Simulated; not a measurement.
# ThS (Fm-3m, relaxed from a CuPt start): response to moved atoms and strain

Aim: move atoms of ThS (Fm-3m, relaxed from a CuPt start) or strain its cell, and read the forces, the stress and the rise in energy. The cell was built by placing the elements on the sites of a structure type; the runs don't test whether it is the stable form.

Program: an electronic-structure code. Level of theory: DFT PBEsol, scalar-relativistic, plane waves, PAW. These are calculated values, not measurements.

## Step 1: Starting point

It takes space group Fm-3m (No. 225, cubic). The conventional cell has a = 5.652 Å, b = 5.652 Å, c = 5.652 Å, α = 90.00°, β = 90.00°, γ = 90.00°. Th (site symmetry m-3m) has 6 S at 2.83 Å as nearest neighbours. Around S (site symmetry m-3m) lie 6 Th at 2.83 Å.

Structure file:

```xyz
2
Lattice="1.9991 1.1542 3.2614 -1.9991 1.1542 3.2614 0.0000 -2.3083 3.2614" Properties=species:S:1:pos:R:3 pbc="T T T"
Th    0.0000    0.0000    4.8921
S     0.0000    0.0000    0.0000
```

This cell comes from an earlier session at PBEsol: 22.575 Å³/atom at 0.00 GPa, on a 10×10×10 mesh.

The changes: atom 2 (S) moved 0.12 Å along z; strain e2 = +0.01, atoms carried along.

## Step 2: Atom 2 (S) moved 0.12 Å along z

Contents of input.yaml:

```yaml
crystal:
  lattice:
    - [1.9990824777, 1.1541708066, 3.2614285475]
    - [-1.9990824777, 1.1541708066, 3.2614285475]
    - [0.0, -2.3083416132, 3.2614285475]
  atoms:
    - { symbol: Th, position: [0.5, 0.5, 0.5] }
    - { symbol: S, position: [0.0122645643, 0.0122645643, 0.0122645643] }
basis:
  ecutwfc: 420
  ecutrho_ratio: 4
kpoints:
  mp_grid: { grid: [10, 10, 10] }
hamiltonian:
  xc: pbesol
scf:
  occupations: { method: gaussian, width: 0.05 }
output:
  forces: true
  stress: true
  eigenvalues: true
```

The program printed:

```text
Warning: RAYON_NUM_THREADS=4 ignored (pool sized by the plan → 4); use --threads N
Engine: dft, x86_64-unknown-linux-gnu
Pseudopotentials: kind: paw
Pseudopotential: Th, paw, valence charge 12, recommended cutoff 420 eV (normal), Th.paw
Pseudopotential: S, paw, valence charge 6, recommended cutoff 420 eV (normal), S.paw
Functional definition: PBEsol
  exchange = pbesol_x
  correlation = pbesol_c
Crystal: 2 atoms, lattice volume = 45.150 Å³
Basis set: ecut = 420 eV, 893 PW (Γ), exchange–correlation on 54×54×54 points (8 copies of the dense FFT grid, shifted against one another)
Bands: 13, of which v1, the nominal top of the filled ones, is band 9 counted from 1 (8 counted from 0)
Symmetry: 6 space group operations
Space group: R3m (ITA 160), of the structure as read, at distance tolerance 3.6e-5 Å
k-points: 116 of 1000 (time reversal used)
Non-local potential: Th, projectors of the file, l = 0: 3, l = 1: 2, l = 2: 2, l = 3: 3
Non-local potential: S, projectors of the file, l = 0: 2, l = 1: 2, l = 2: 2
PAW form: soft (Blöchl's): semilocal exchange-correlation on the pseudo side does not see the compensation charge
PAW frozen core: Th, regenerated for the run's functional, and the local potential with it (the file was generated under x = pbe(κ = 0.804, μ = 0.2195149727645171), c = pbe(β = 0.06672455060314922))
PAW frozen core: S, regenerated for the run's functional, and the local potential with it (the file was generated under x = pbe(κ = 0.804, μ = 0.2195149727645171), c = pbe(β = 0.06672455060314922))
PAW one-centre angular grid: Th, 590 points (default); XC on 64 Gauss nodes
PAW one-centre angular grid: S, 110 points (default); XC on 64 Gauss nodes
Initial density: superposition of atomic densities (neutral atoms: chi_scale 0, normalization atom), corrected by the library's trained network
Initial wavefunctions: pseudopotential atomic-orbital guess
Functional: x = pbesol(κ = 0.804, μ = 0.12345679012345678), c = pbesol(β = 0.046)
SCF iter   1: F=—  HF=-13944.878061 eV  |F-HF|=—  |Δ(HF+E_count)|=         —  Δρ=3.67e-3  dr2=5.58e-3  ethr=1.77e-3  ⟨swp⟩=4.8  Hψ=7778  notcnv=0
preconditioner: auto → Kerker (q_TF=auto, 2.341 Å⁻¹)  [metal: Δε(μ)=0.060 eV  Ē_g=11.897 eV  σ=0.050 eV  W_gap=0.47  n_scr=14 (ndim 8)  ℏωp=22.1 eV  f_vac=0.000  D(μ)=1.09/eV (n_scr^D=8)]
SCF iter   2: F=—  HF=-13944.876565 eV  |F-HF|=—  |Δ(HF+E_count)|=   1.50e-3  Δρ=1.95e-3  dr2=1.33e-3  ethr=3.10e-5  ⟨swp⟩=2.2  Hψ=3429  notcnv=0
SCF iter   3: F=—  HF=-13944.876542 eV  |F-HF|=—  |Δ(HF+E_count)|=   2.27e-5  Δρ=3.23e-4  dr2=3.54e-5  ethr=7.37e-6  ⟨swp⟩=2.3  Hψ=2285  notcnv=0
SCF iter   4: F=—  HF=-13944.876540 eV  |F-HF|=—  |Δ(HF+E_count)|=   1.99e-6  Δρ=1.11e-4  dr2=3.53e-6  ethr=1.97e-7  ⟨swp⟩=2.2  Hψ=2147  notcnv=0
iter 5 did not close the SCF: its close was put off for the readings that it lacked (scf_convergence_deferred on its scf_iter line)
SCF iter   5: F=-13944.876540 eV  HF=-13944.876540 eV  |F-HF|=1.62e-8  |Δ(HF+E_count)|=   3.75e-7  Δρ=1.55e-5  dr2=9.69e-8  ethr=1.96e-8  ⟨swp⟩=2.7  Hψ=2351  notcnv=0
SCF iter   6: F=-13944.876540 eV  HF=-13944.876540 eV  |F-HF|=8.33e-10  |Δ(HF+E_count)|=   6.80e-9  Δρ=3.14e-6  dr2=4.24e-9  ethr=5.38e-10  ⟨swp⟩=3.3  Hψ=6587  notcnv=0
SCF 1 converged in 6 iterations: F = -13944.876540 eV  dr2 = 4.24e-9
SCF converged after 6 iterations
Free energy (F): -13944.876540 eV
Harris-Foulkes:  -13944.876540 eV  (|F-HF|=8.33e-10)
Internal energy: -13944.875161 eV  (E = F + TS)
E sigma→0 (E₀):  -13944.875851 eV
Entropy (-TS):   -0.001380 eV (-0.690 meV/atom)
Fermi energy:    15.291993 eV
--- Per-component energies (eV) ---
  E_band       = 26.376412
  E_kinetic    = 338.392191
  E_local      = -378.425907  (includes V_loc(G=0)·N_el)
  E_nonlocal   = 189.504454
  E_hartree    = 99.633335
  E_xc         = -484.761346
  E_vxc        = -268.824175  (∫ρ·V_xc dr)
  E_paw        = -12459.039084  (= ΣΔE_a)
  E_vpaw       = -53.537642  (= ΣTr[D̂ρ^β])
  E_aug_tail   = 0.000001  (compensation charges beyond the density's cutoff)
  E_ewald      = -1250.378083
  E_core_change = 0.199278  (= ΣΔE_core)
  E_smearing   = -0.001380  (= −TS)
  E_closure    = -0.000000  (closes the sum)
  Σ components = -13944.876540   (vs F -13944.876540, Δ=0.00e0)
--- Forces (eV/Å), atoms counted from 1 ---
  atom   1  Th     0.00000000    -0.00000000     1.07504375
  atom   2  S     -0.00000000    -0.00000000    -1.07504458
  max |Σ_I F_I| component: 8.39e-7 eV/Å
--- Stress (GPa, compression-positive) ---
        0.936154      -0.000000      -0.000000
       -0.000000       0.936154      -0.000000
       -0.000000      -0.000000       0.270368
  P = ⅓ Tr σ = 0.7142 GPa (7.142 kbar)
--- Band table (eV; the first three rows and the last of 116) ---
  k-point 0: bands = ["-24.5515", "-2.2586", "-2.2521", "-2.2521", "0.3671", "11.0642", "11.0793", "11.0793", "14.6785", "14.6785", "14.7572", "15.9562", "15.9562"]
  k-point 1: bands = ["-24.5448", "-2.5454", "-2.2612", "-2.2552", "0.6914", "10.6357", "10.8684", "10.9181", "14.5122", "14.8107", "14.8674", "16.2040", "16.2372"]
  k-point 2: bands = ["-24.5273", "-3.1003", "-2.2850", "-2.2783", "1.3661", "9.8217", "10.4059", "10.4517", "14.4433", "15.1938", "15.2359", "16.7238", "16.7661"]
  k-point 115: bands = ["-24.4812", "-4.0622", "-2.3439", "-2.3439", "2.6989", "8.1867", "9.4844", "9.4844", "15.7148", "16.3979", "16.3979", "17.3584", "17.3584"]
```

Run time: 6.1 s. Hardware: 4 threads of an x86-64 CPU, shared host; peak memory 0.44 GiB.

Read off: volume 22.575 Å³/atom, pressure 0.71 GPa, metallic.

Forces on the atoms, as numbers:

| atom | x (eV/Å) | y (eV/Å) | z (eV/Å) |
| --- | --- | --- | --- |
| Th1 | 0.000 | 0.000 | 1.075 |
| S2 | 0.000 | 0.000 | -1.075 |

## Step 3: Strain e2 = +0.01, atoms carried along

Contents of input.yaml:

```yaml
crystal:
  lattice:
    - [1.9990824777, 1.1657125147, 3.2614285475]
    - [-1.9990824777, 1.1657125147, 3.2614285475]
    - [0.0, -2.3314250294, 3.2614285475]
  atoms:
    - { symbol: Th, position: [0.5, 0.5, 0.5] }
    - { symbol: S, position: [0.0, 0.0, 0.0] }
basis:
  ecutwfc: 420
  ecutrho_ratio: 4
kpoints:
  mp_grid: { grid: [10, 10, 10] }
hamiltonian:
  xc: pbesol
scf:
  occupations: { method: gaussian, width: 0.05 }
output:
  forces: true
  stress: true
  eigenvalues: true
```

The program printed:

```text
Warning: RAYON_NUM_THREADS=4 ignored (pool sized by the plan → 4); use --threads N
[... 7 set-up lines as earlier in the session ...]
Crystal: 2 atoms, lattice volume = 45.602 Å³
Basis set: ecut = 420 eV, 893 PW (Γ), exchange–correlation on 54×54×54 points (8 copies of the dense FFT grid, shifted against one another)
Bands: 13, of which v1, the nominal top of the filled ones, is band 9 counted from 1 (8 counted from 0)
Symmetry: 4 space group operations
Space group: C2/m (ITA 12), of the structure as read, at distance tolerance 3.6e-5 Å
k-points: 282 of 1000
[... 10 set-up lines as earlier in the session ...]
SCF iter   1: F=—  HF=-13944.940037 eV  |F-HF|=—  |Δ(HF+E_count)|=         —  Δρ=3.53e-3  dr2=5.73e-3  ethr=1.77e-3  ⟨swp⟩=4.8  Hψ=18865  notcnv=0
preconditioner: auto → Kerker (q_TF=auto, 2.337 Å⁻¹)  [metal: Δε(μ)=0.011 eV  Ē_g=11.870 eV  σ=0.050 eV  W_gap=0.12  n_scr=14 (ndim 8)  ℏωp=22.0 eV  f_vac=0.000  D(μ)=1.10/eV (n_scr^D=8)]
SCF iter   2: F=—  HF=-13944.938475 eV  |F-HF|=—  |Δ(HF+E_count)|=   1.56e-3  Δρ=1.88e-3  dr2=1.37e-3  ethr=3.18e-5  ⟨swp⟩=2.2  Hψ=8316  notcnv=0
SCF iter   3: F=—  HF=-13944.938392 eV  |F-HF|=—  |Δ(HF+E_count)|=   8.27e-5  Δρ=3.03e-4  dr2=3.19e-5  ethr=7.60e-6  ⟨swp⟩=2.2  Hψ=5526  notcnv=0
SCF iter   4: F=—  HF=-13944.938377 eV  |F-HF|=—  |Δ(HF+E_count)|=   1.45e-5  Δρ=1.06e-4  dr2=3.17e-6  ethr=1.77e-7  ⟨swp⟩=2.2  Hψ=5281  notcnv=0
iter 5 did not close the SCF: its close was put off for the readings that it lacked (scf_convergence_deferred on its scf_iter line)
SCF iter   5: F=-13944.938378 eV  HF=-13944.938378 eV  |F-HF|=1.50e-8  |Δ(HF+E_count)|=   4.59e-7  Δρ=1.49e-5  dr2=9.02e-8  ethr=1.76e-8  ⟨swp⟩=2.6  Hψ=5336  notcnv=0
SCF iter   6: F=-13944.938378 eV  HF=-13944.938378 eV  |F-HF|=9.09e-10  |Δ(HF+E_count)|=   2.70e-9  Δρ=2.96e-6  dr2=4.07e-9  ethr=5.01e-10  ⟨swp⟩=3.2  Hψ=15678  notcnv=0
SCF 1 converged in 6 iterations: F = -13944.938378 eV  dr2 = 4.07e-9
SCF converged after 6 iterations
Free energy (F): -13944.938378 eV
Harris-Foulkes:  -13944.938378 eV  (|F-HF|=9.09e-10)
Internal energy: -13944.936981 eV  (E = F + TS)
E sigma→0 (E₀):  -13944.937680 eV
Entropy (-TS):   -0.001397 eV (-0.698 meV/atom)
Fermi energy:    15.151154 eV
--- Per-component energies (eV) ---
  E_band       = 23.481998
  E_kinetic    = 337.534419
  E_local      = -381.928195  (includes V_loc(G=0)·N_el)
  E_nonlocal   = 189.445497
  E_hartree    = 100.183731
  E_xc         = -484.424890
  E_vxc        = -268.388450  (∫ρ·V_xc dr)
  E_paw        = -12459.027631  (= ΣΔE_a)
  E_vpaw       = -53.549577  (= ΣTr[D̂ρ^β])
  E_aug_tail   = 0.000001  (compensation charges beyond the density's cutoff)
  E_ewald      = -1246.919191
  E_core_change = 0.199278  (= ΣΔE_core)
  E_smearing   = -0.001397  (= −TS)
  E_closure    = -0.000000  (closes the sum)
  Σ components = -13944.938378   (vs F -13944.938378, Δ=0.00e0)
--- Forces (eV/Å), atoms counted from 1 ---
  atom   1  Th     0.00000000     0.00000000     0.00000000
  atom   2  S      0.00000000     0.00000000     0.00000000
  max |Σ_I F_I| component: 0.00e0 eV/Å
--- Stress (GPa, compression-positive) ---
       -0.741321       0.000000       0.000000
        0.000000      -1.866790      -0.669888
        0.000000      -0.669888      -1.205226
  P = ⅓ Tr σ = -1.2711 GPa (-12.711 kbar)
--- Band table (eV; the first three rows and the last of 282) ---
  k-point 0: bands = ["-24.7460", "-2.4530", "-2.4361", "-2.4214", "0.2144", "10.9532", "10.9868", "10.9878", "14.4429", "14.5608", "14.5747", "15.7181", "15.7829"]
  k-point 1: bands = ["-24.7399", "-2.7198", "-2.4435", "-2.4304", "0.5264", "10.5616", "10.7657", "10.7701", "14.3335", "14.7040", "14.7100", "16.0057", "16.0538"]
  k-point 2: bands = ["-24.7239", "-3.2522", "-2.4630", "-2.4536", "1.1840", "9.7221", "10.2980", "10.3033", "14.3088", "15.0913", "15.1003", "16.5373", "16.5713"]
  k-point 281: bands = ["-24.6778", "-4.1949", "-2.5412", "-2.5274", "2.5206", "8.0424", "9.3354", "9.3763", "15.5945", "16.1960", "16.2297", "17.1573", "17.1645"]
```

Wall time 9 s (4 threads of an x86-64 CPU, shared host); peak memory 0.49 GiB.

In short: volume 22.801 Å³/atom, pressure -1.27 GPa, no gap.

## Step 4: Results

| change | change of free energy (meV/atom) | largest force (eV/Å) | largest change of stress (GPa) |
| --- | --- | --- | --- |
| atom 2 (S) moved 0.12 Å along z | 32.26 | 1.075 | 0.94 |
| strain e2 = +0.01, atoms carried along | 1.34 | 0.000 | 1.86 |

Moving atom 2 by 0.12 Å meets a restoring force of 1.075 eV/Å along the move, a force constant of about 9.0 eV/Å². The strain e2 = +0.01 changes that stress component by -1.86 GPa (compression positive), a ratio of 186 GPa; that is a secant over a finite strain with the atoms carried along, not the elastic constant. Not one of these changes lowers the energy. Spin–orbit coupling, which matters for such heavy elements, is left out.
